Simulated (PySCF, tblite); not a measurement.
# C12H10O2S: electronic excitations, NMR shifts

Aim: compute the electronic excitations, NMR shifts of C12H10O2S (`Oc1ccc(Sc2ccc(O)cc2)cc1`).

Programs: tblite 0.8.0 and PySCF 2.14.0, with routines of our own; each step states its level. All values are computed. Atoms count from 0.

## Step 1: The system as given

25 atoms, charge 0, multiplicity 1; geometry from: force field, distance geometry or constructed start.

## Step 2: Geometry optimisation with GFN2-xTB

Job settings and geometry (Å):

```
{"job": {"kind": "relax", "xc": "GFN2-xTB", "basis": "xTB"}, "charge": 0, "multiplicity": 1}
O      4.595500     0.217300     1.697400
C      3.525100    -0.138800     0.918100
C      3.557800     0.010900    -0.456100
C      2.438300    -0.366100    -1.216100
C      1.304300    -0.901400    -0.578400
S     -0.095200    -1.390900    -1.580700
C     -1.430000    -0.493200    -0.812300
C     -1.386200     0.900900    -0.668100
C     -2.449100     1.579200    -0.071100
C     -3.559000     0.865100     0.381500
O     -4.616400     1.488700     0.968300
C     -3.618700    -0.517300     0.238600
C     -2.557300    -1.195800    -0.354400
C      1.305800    -1.059600     0.806200
C      2.412300    -0.669500     1.562500
H      5.295500     0.553200     1.128700
H      4.420200     0.425800    -0.963000
H      2.461800    -0.255900    -2.291900
H     -0.531200     1.463900    -1.022500
H     -2.395100     2.661100     0.034400
H     -4.437300     2.447700     1.002800
H     -4.487800    -1.059500     0.590600
H     -2.608100    -2.272300    -0.461900
H      0.437000    -1.486900     1.316300
H      2.411200    -0.792200     2.643000
```

The run is started by

```bash
> OMP_NUM_THREADS=1 python large_run.py task.json out
```

This one command runs all jobs of the session in turn.

Standard output:

```text
step      E/eV     max force
  0   -1146.92714    1.317
  1   -1146.97483    0.511
  2   -1146.99015    0.237
  3   -1147.00200    0.189
  4   -1147.00546    0.138
  5   -1147.00724    0.079
  6   -1147.00865    0.101
  7   -1147.01043    0.101
  8   -1147.01183    0.093
  9   -1147.01294    0.068
 10   -1147.01396    0.079
 11   -1147.01503    0.088
 12   -1147.01602    0.065
 13   -1147.01682    0.048
 14   -1147.01751    0.076
 15   -1147.01822    0.109
 16   -1147.01893    0.100
 17   -1147.01957    0.053
 18   -1147.02018    0.050
 19   -1147.02084    0.063
 20   -1147.02154    0.089
 21   -1147.02221    0.074
 22   -1147.02285    0.053
 23   -1147.02355    0.068
 24   -1147.02436    0.068
 25   -1147.02511    0.058
 26   -1147.02565    0.046
 27   -1147.02605    0.048
 28   -1147.02642    0.049
 29   -1147.02679    0.041
 30   -1147.02714    0.035
 31   -1147.02749    0.040
 32   -1147.02792    0.056
 33   -1147.02845    0.057
 34   -1147.02900    0.044
 35   -1147.02950    0.039
 36   -1147.02999    0.054
 37   -1147.03050    0.070
 38   -1147.03095    0.049
 39   -1147.03128    0.037
 40   -1147.03161    0.040
 41   -1147.03213    0.089
 42   -1147.03298    0.125
 43   -1147.03402    0.115
 44   -1147.03489    0.055
 45   -1147.03552    0.064
 46   -1147.03621    0.082
 47   -1147.03748    0.150
 48   -1147.03973    0.204
 49   -1147.04269    0.195
 50   -1147.04503    0.140
 51   -1147.04621    0.125
 52   -1147.04784    0.089
 53   -1147.04912    0.078
 54   -1147.05094    0.076
 55   -1147.05217    0.088
 56   -1147.05329    0.090
 57   -1147.05422    0.058
 58   -1147.05480    0.057
 59   -1147.05503    0.043
 60   -1147.05519    0.032
 61   -1147.05535    0.043
 62   -1147.05551    0.035
 63   -1147.05562    0.027
 64   -1147.05571    0.018
```

Along the way:

| step | energy from step 0 (eV) | largest force (eV/Å) |
| --- | --- | --- |
| 0 | 0.0000 | 1.3164 |
| 1 | -0.0477 | 0.5112 |
| 2 | -0.0630 | 0.2372 |
| 3 | -0.0749 | 0.1889 |
| 4 | -0.0783 | 0.1378 |
| 5 | -0.0801 | 0.0788 |
| 6 | -0.0815 | 0.1013 |
| 7 | -0.0833 | 0.1013 |
| 8 | -0.0847 | 0.0932 |
| 12 | -0.0889 | 0.0646 |
| 17 | -0.0924 | 0.0530 |
| 22 | -0.0957 | 0.0529 |
| 26 | -0.0985 | 0.0461 |
| 31 | -0.1003 | 0.0402 |
| 36 | -0.1028 | 0.0541 |
| 41 | -0.1050 | 0.0886 |
| 45 | -0.1084 | 0.0636 |
| 50 | -0.1179 | 0.1404 |
| 55 | -0.1250 | 0.0883 |
| 60 | -0.1281 | 0.0323 |
| 61 | -0.1282 | 0.0432 |
| 62 | -0.1284 | 0.0352 |
| 63 | -0.1285 | 0.0273 |
| 64 | -0.1286 | 0.0180 |

Close pairs (by a distance rule), those that changed most:

| bond | before (Å) | after (Å) | change (Å) |
| --- | --- | --- | --- |
| C2–C3 | 1.405 | 1.383 | -0.022 |
| C3–C4 | 1.407 | 1.386 | -0.021 |
| C13–C14 | 1.396 | 1.378 | -0.018 |
| C6–C12 | 1.405 | 1.388 | -0.017 |
| C6–C7 | 1.402 | 1.387 | -0.015 |
| C13–H23 | 1.094 | 1.080 | -0.015 |
| C7–C8 | 1.395 | 1.381 | -0.014 |
| C11–C12 | 1.392 | 1.380 | -0.013 |

The end geometry stands in the next job.

## Step 3: Electronic excitations: TDA CAM-B3LYP/def2-SVP

Job settings and geometry (Å):

```
{"job": {"kind": "uv", "basis": "def2-SVP", "grid": 1, "kgrid": 0, "vcut": null, "nstates": 8, "ntriplets": 3, "tda": true, "delta": ["ip_vertical", "ea_vertical"], "pop": true, "xc": "CAM-B3LYP"}, "charge": 0, "multiplicity": 1}
O      4.460807     0.412866     1.666620
C      3.437090    -0.017709     0.881840
C      3.552335    -0.123212    -0.499313
C      2.476904    -0.549448    -1.257005
C      1.281398    -0.879954    -0.638242
S     -0.092703    -1.433534    -1.622666
C     -1.410415    -0.554804    -0.811723
C     -1.260631     0.784321    -0.482576
C     -2.286567     1.456707     0.150976
C     -3.476137     0.799792     0.447183
O     -4.506789     1.423607     1.076545
C     -3.630010    -0.538181     0.093253
C     -2.601595    -1.210915    -0.534073
C      1.170689    -0.803802     0.744735
C      2.236723    -0.362921     1.498824
H      5.233170     0.610843     1.123209
H      4.483548     0.136967    -0.985040
H      2.561399    -0.623142    -2.330137
H     -0.339250     1.298435    -0.711022
H     -2.163948     2.499956     0.410994
H     -4.268554     2.338062     1.272541
H     -4.557946    -1.034585     0.326524
H     -2.714186    -2.248546    -0.807668
H      0.244946    -1.081003     1.226626
H      2.163160    -0.285312     2.571431
```

With the program's defaults for keys left out, this is: TDA CAM-B3LYP/def2-SVP, vertical, gas phase, core orbitals frozen in the response.

Standard output:

```text
start: PBE on a coarse grid of 22017 points
cycle   1  E = -1010.0469302975  dE =  2.419e+00  |g| = 9.922e-01  |ddm| = 7.043e+00
cycle   2  E = -1009.6761536756  dE =  3.708e-01  |g| = 1.683e+00  |ddm| = 3.000e+00
cycle   3  E = -1010.2407173976  dE = -5.646e-01  |g| = 3.014e-01  |ddm| = 2.084e+00
cycle   4  E = -1010.2619455625  dE = -2.123e-02  |g| = 1.040e-01  |ddm| = 4.975e-01
cycle   5  E = -1010.2638577564  dE = -1.912e-03  |g| = 6.133e-02  |ddm| = 1.968e-01
cycle   6  E = -1010.2648023704  dE = -9.446e-04  |g| = 1.972e-02  |ddm| = 9.383e-02
cycle   7  E = -1010.2649136237  dE = -1.113e-04  |g| = 5.493e-03  |ddm| = 3.610e-02
final grid: 96074 points
cycle   8  E = -1011.0475226010  dE = -9.809e-03  |g| = 7.295e-02  |ddm| = 6.812e-01
cycle   9  E = -1011.0474259299  dE =  9.667e-05  |g| = 8.377e-02  |ddm| = 1.678e-01
cycle  10  E = -1011.0487703008  dE = -1.344e-03  |g| = 7.436e-03  |ddm| = 7.918e-02
cycle  11  E = -1011.0487891249  dE = -1.882e-05  |g| = 3.812e-03  |ddm| = 1.651e-02
cycle  12  E = -1011.0487907053  dE = -1.580e-06  |g| = 8.584e-04  |ddm| = 6.069e-03
cycle  13  E = -1011.0487904489  dE =  2.564e-07  |g| = 4.354e-04  |ddm| = 2.094e-03
cycle  14  E = -1011.0487923424  dE = -1.894e-06  |g| = 1.251e-04  |ddm| = 8.574e-04
cycle  15  E = -1011.0487924880  dE = -1.456e-07  |g| = 3.721e-05  |ddm| = 4.993e-04
converged SCF energy = -1011.0487924880
Vertical ionisation energy (delta-SCF) = 7.2651 eV   <S^2> = 0.764

Static polarisability (au): isotropic 146.479, principal 93.673 135.774 209.990

Singlet excitations
state   eV       nm        f      main configurations
  1   4.6511    266.6   0.02286   H->L 0.87
  2   5.0246    246.8   0.10890   H->L+2 0.54, H->L+1 0.23
  3   5.0509    245.5   0.29634   H->L+1 0.67, H->L+2 0.20
  4   5.2407    236.6   0.01549   H->L+3 0.68
  5   6.0461    205.1   0.01222   H-1->L 0.54, H->L+2 0.15, H->L+3 0.11
  6   6.1237    202.5   0.06472   H-1->L+2 0.44, H-4->L 0.18, H-2->L+1 0.16
  7   6.4191    193.1   0.03539   H-1->L+1 0.39, H-3->L 0.14, H->L+6 0.12
  8   6.5036    190.6   0.02435   H-1->L+3 0.46, H-2->L 0.15, H->L+5 0.09

Triplet excitations (Tamm-Dancoff, eV): 3.6870 3.8385 3.9315
```

Run time: 2.2 min. Hardware: 1 thread of Arm Neoverse N1, shared host; peak memory 0.65 GiB.

Frontier orbitals and where they lie:

| orbital | eV | atoms |
| --- | --- | --- |
| HOMO−4 | -8.96 | S5 39 %, C8 11 %, C2 8 % |
| HOMO−3 | -8.83 | C11 15 %, C14 15 %, C13 14 % |
| HOMO−2 | -8.61 | C8 14 %, C11 13 %, C2 13 % |
| HOMO−1 | -7.88 | C6 13 %, C4 12 %, O10 10 % |
| HOMO | -6.68 | S5 37 %, C4 7 %, C6 7 % |
| LUMO | 0.66 | C7 14 %, C13 14 %, C11 12 % |
| LUMO+1 | 0.98 | C6 14 %, C9 14 %, C4 14 % |
| LUMO+2 | 1.13 | C13 16 %, C7 15 %, C2 12 % |
| LUMO+3 | 1.39 | C4 13 %, C6 12 %, C12 10 % |

With each of the 8 states as a Gaussian band of 0.4 eV half-width at 1/e, the curve within the window shown has maxima at 246 nm (ε 17,000), 198 nm (ε 4,600) L/(mol cm). Beyond the last state computed it falls off for lack of states. The curve at chosen wavelengths:

(nm, ε (L/mol/cm)): (182, 1290), (187, 2629), (192, 3921), (197, 4586), (202, 4373), (207, 3502), (212, 2593), (216, 2361), (221, 3248), (226, 5714), (231, 9431), (236, 13386), (241, 16288), (246, 17239), (251, 16136), (256, 13581), (261, 10440), (266, 7444), (271, 4994), (275, 3504), (280, 2176), (285, 1314), (290, 777), (295, 451), (300, 259), (305, 146)

Leading natural transition orbitals of singlet state 3: the hole lies on S5 43 %; C6, C7 about 7 % each; the particle on C4, C6, C12 about 12 % each; C1, C13 about 9 % each; C8, C9 about 7 % each.

Leading natural transition orbitals of singlet state 1: the hole lies on S5 37 %; C4, C6 about 8 % each; C1, C9 about 6 % each; the particle on C7, C11, C13 about 11 % each; C2, C8, C14 about 8 % each.

Ground-state properties from the same run:

| property | computed |
| --- | --- |
| dipole moment (D) | 2.80 |
| polarisability (Å³) | 21.71 |
| HOMO–LUMO gap (eV) | 7.34 |
| −ε(HOMO) (eV) | 6.68 |

The fields below are evaluated on a grid from the run's orbitals.

Frontier orbitals at CAM-B3LYP/def2-SVP, with the share of their density that lies nearest to each atom:

| orbital | energy (eV) | lies on |
| --- | --- | --- |
| HOMO | -6.68 | S5 35 %; 4 C atoms about 7 % each |
| LUMO | 0.66 | 4 C atoms about 10 % each; C8, C14 about 8 % each; C3, C12 about 6 % each |

ELF in a plane through or near 6 of the atoms.

Ten even steps from ' ' (0.00) to '@' (0.97):
```
                                                        
                                                        
                                                        
                                                        
          ::++::                        ..==::          
        ::++%%**    ..          ......  ::##**::        
      ++%%%%%%++..::==--        --==--..--%%##**::      
      %%@@@@##**++**++==::    ::==**##********%%==      
      --##----====**--====    ==++++##==::******::      
            --%%##::..++++    ++++::::++++--  ..        
          ..++**++..::####..  ##%%::  ++##++            
          ::******--++--**....**--++==**++**--          
          ..==**##**%%--##++++%%::@@==%%##++::          
            ..--++****++%%....%%==##****--::            
              ..----::::++++==**..::++==..              
                      ..########..  ::..                
                      ..**@@@@**..                      
                        --++**--                        
                          ....                          
                                                        
```
The map spans 15.6 Å across and 9.9 Å up, centred on the molecule. Atoms in the plane (x, y in Å): C4 (-1.3, -1.1), S5 (0.0, -2.2), C6 (1.4, -1.1), C9 (3.5, 0.6), O10 (4.6, 1.5), H15 (-5.2, 1.4).

On the surface of density 0.002 e/bohr³ the electrostatic potential runs from -1.20 V near O10 to 2.57 V near H20.

## Step 4: NMR shifts: GIAO WP04/pcSseg-1

Settings changed since step 3:

```diff
@@ -1,2 +1,2 @@
-{"job": {"kind": "uv", "basis": "def2-SVP", "grid": 1, "kgrid": 0, "vcut": null, "nstates": 8, "ntriplets": 3, "tda": true, "delta": ["ip_vertical", "ea_vertical"], "pop": true, "xc": "CAM-B3LYP"}, "charge": 0, "multiplicity": 1}
+{"job": {"kind": "nmr", "basis": "pcSseg-1", "pop": false, "xc": "WP04"}, "charge": 0, "multiplicity": 1}
 O      4.460807     0.412866     1.666620
```

With the program's defaults for keys left out, this is: GIAO WP04/pcSseg-1 NMR shielding, non-relativistic, gas phase.

Standard output:

```text
start: PBE on a coarse grid of 22017 points
cycle   1  E = -1010.5705225155  dE =  2.535e+00  |g| = 1.030e+00  |ddm| = 5.478e+00
cycle   2  E = -1010.1990070824  dE =  3.715e-01  |g| = 1.722e+00  |ddm| = 2.806e+00
cycle   3  E = -1010.7706191803  dE = -5.716e-01  |g| = 3.009e-01  |ddm| = 2.036e+00
cycle   4  E = -1010.7903909069  dE = -1.977e-02  |g| = 9.868e-02  |ddm| = 4.216e-01
cycle   5  E = -1010.7920209428  dE = -1.630e-03  |g| = 5.949e-02  |ddm| = 1.718e-01
cycle   6  E = -1010.7928873031  dE = -8.664e-04  |g| = 1.828e-02  |ddm| = 7.868e-02
cycle   7  E = -1010.7929775074  dE = -9.020e-05  |g| = 6.409e-03  |ddm| = 3.081e-02
final grid: 202915 points
cycle   8  E = -1029.8663428178  dE = -2.574e-02  |g| = 4.704e-01  |ddm| = 9.532e-01
cycle   9  E = -1029.8230722922  dE =  4.327e-02  |g| = 6.702e-01  |ddm| = 9.050e-01
cycle  10  E = -1029.8985328172  dE = -7.546e-02  |g| = 1.169e-01  |ddm| = 6.111e-01
cycle  11  E = -1029.9011679293  dE = -2.635e-03  |g| = 3.071e-02  |ddm| = 1.449e-01
cycle  12  E = -1029.9013828243  dE = -2.149e-04  |g| = 1.331e-02  |ddm| = 4.885e-02
cycle  13  E = -1029.9014283620  dE = -4.554e-05  |g| = 2.973e-03  |ddm| = 1.505e-02
cycle  14  E = -1029.9014309822  dE = -2.620e-06  |g| = 1.253e-03  |ddm| = 4.428e-03
cycle  15  E = -1029.9014322388  dE = -1.257e-06  |g| = 3.784e-04  |ddm| = 1.755e-03
cycle  16  E = -1029.9014321210  dE =  1.178e-07  |g| = 8.813e-05  |ddm| = 5.291e-04
converged SCF energy = -1029.9014321210

GIAO shielding tensors (ppm)
atom      isotropic    diamagn.    paramagn.     s11        s22        s33       span
  0 O      202.511     384.367    -181.856    154.584    211.330    241.619     87.035
  1 C       11.849     261.061    -249.212    -73.678      1.664    107.559    181.236
  2 C       57.629     259.320    -201.691    -26.498     53.650    145.737    172.235
  3 C       39.487     253.446    -213.959    -64.943     33.616    149.786    214.729
  4 C       31.517     264.920    -233.403    -49.645      8.476    135.721    185.365
  5 S      346.164    1063.109    -716.945    233.733    279.047    525.712    291.979
  6 C       32.297     265.117    -232.820    -49.252     10.141    136.002    185.255
  7 C       35.508     257.063    -221.555    -66.607     20.329    152.802    219.410
  8 C       55.422     260.271    -204.849    -31.964     52.951    145.279    177.243
  9 C       11.696     262.731    -251.034    -73.753      1.112    107.730    181.483
 10 O      201.793     382.709    -180.917    153.733    210.363    241.282     87.549
 11 C       55.471     254.449    -198.978    -28.948     39.697    155.664    184.613
 12 C       37.718     252.450    -214.732    -67.638     31.089    149.703    217.341
 13 C       35.093     256.257    -221.163    -67.391     18.749    153.922    221.312
 14 C       53.583     256.203    -202.620    -34.128     39.512    155.365    189.493
 15 H       27.674      28.063      -0.388     20.034     26.493     36.496     16.462
 16 H       25.667      30.739      -5.072     22.131     26.176     28.695      6.564
 17 H       24.741      33.523      -8.782     21.033     23.670     29.520      8.487
 18 H       25.132      37.770     -12.637     21.204     22.123     32.070     10.866
 19 H       25.731      35.607      -9.876     22.176     25.382     29.636      7.459
 20 H       27.698      30.962      -3.263     20.031     26.784     36.280     16.250
 21 H       25.183      27.751      -2.568     21.612     25.797     28.139      6.527
 22 H       24.585      33.162      -8.577     20.953     23.442     29.360      8.407
 23 H       25.072      37.223     -12.151     21.024     22.128     32.064     11.041
 24 H       25.317      32.535      -7.218     21.702     25.096     29.152      7.450
```

Run time: 63 s. Hardware: 1 thread of Arm Neoverse N1, shared host; peak memory 0.68 GiB.

Shifts follow as δ = σ(reference) − σ, with reference shieldings (ppm) from runs at the same level and on the same kind of geometry: $^{1}$H TMS 32.00, $^{13}$C TMS 175.1, $^{17}$O H2O 319.3. The references are single molecules in the gas phase, so shifts against H2O, NH3 or PH3 are not on the usual liquid scales. Atoms listed in one row are averaged.

| atoms | environment | σ (ppm) | δ (ppm) |
| --- | --- | --- | --- |
| C1, C9 | aromatic carbon bearing oxygen | 11.8 | 163.3 |
| C4, C6 | aromatic carbon bearing sulfur | 31.9 | 143.2 |
| C3, C7, C12, C13 | aromatic CH | 37.0 | 138.1 |
| C2, C8, C11, C14 | aromatic CH | 55.5 | 119.6 |
| H17, H18, H22, H23 | hydrogen on an aromatic CH | 24.88 | 7.11 |
| H16, H19, H21, H24 | hydrogen on an aromatic CH | 25.47 | 6.52 |
| H15, H20 | hydrogen on a phenol-type oxygen | 27.69 | 4.31 |
| O0, O10 | phenol-type oxygen | 202.2 | 117.1 |
| S5 | sulfide sulfur | 346 | – |

Ring of atoms C1, C2, C3, C4, C13, C14: NICS(0) -9.0, NICS(1) -9.7, NICS(1)zz -23.8 ppm.

## Step 5: Summary of results

```
                                   quantity                           value
        lowest singlet (CAM-B3LYP/def2-SVP)     4.65 eV (267 nm), f = 0.023
   brightest single state of those computed     state 3, 5.05 eV, f = 0.296
                             lowest triplet                         3.69 eV
          vertical ionisation energy (ΔSCF)                         7.27 eV
      surface potential, least and greatest              -1.20 V and 2.57 V
$^{13}$C shifts against TMS (WP04/pcSseg-1)  163.3, 143.2, 138.1, 119.6 ppm
 $^{1}$H shifts against TMS (WP04/pcSseg-1)            7.11, 6.52, 4.31 ppm
$^{17}$O shifts against H2O (WP04/pcSseg-1)                       117.1 ppm
            shieldings of S (WP04/pcSseg-1)                    S5 346.2 ppm
```

What this shows: The lowest singlet, at 4.65 eV, is HOMO→LUMO 0.87 and is weak; of the 8 states computed, the strongest absorption comes from states 2 to 3 together at 5.05 eV. The lowest triplet lies 0.96 eV below the lowest singlet. ΔSCF puts the ionisation energy at 7.27 eV, 0.58 eV above −ε(HOMO). At WP04/pcSseg-1: Shielding is most anisotropic at S5 (span 292 ppm, paramagnetic term -717 ppm). NICS(1)zz of -24 ppm above the planar ring from C1 marks a diatropic (aromatic) ring current.
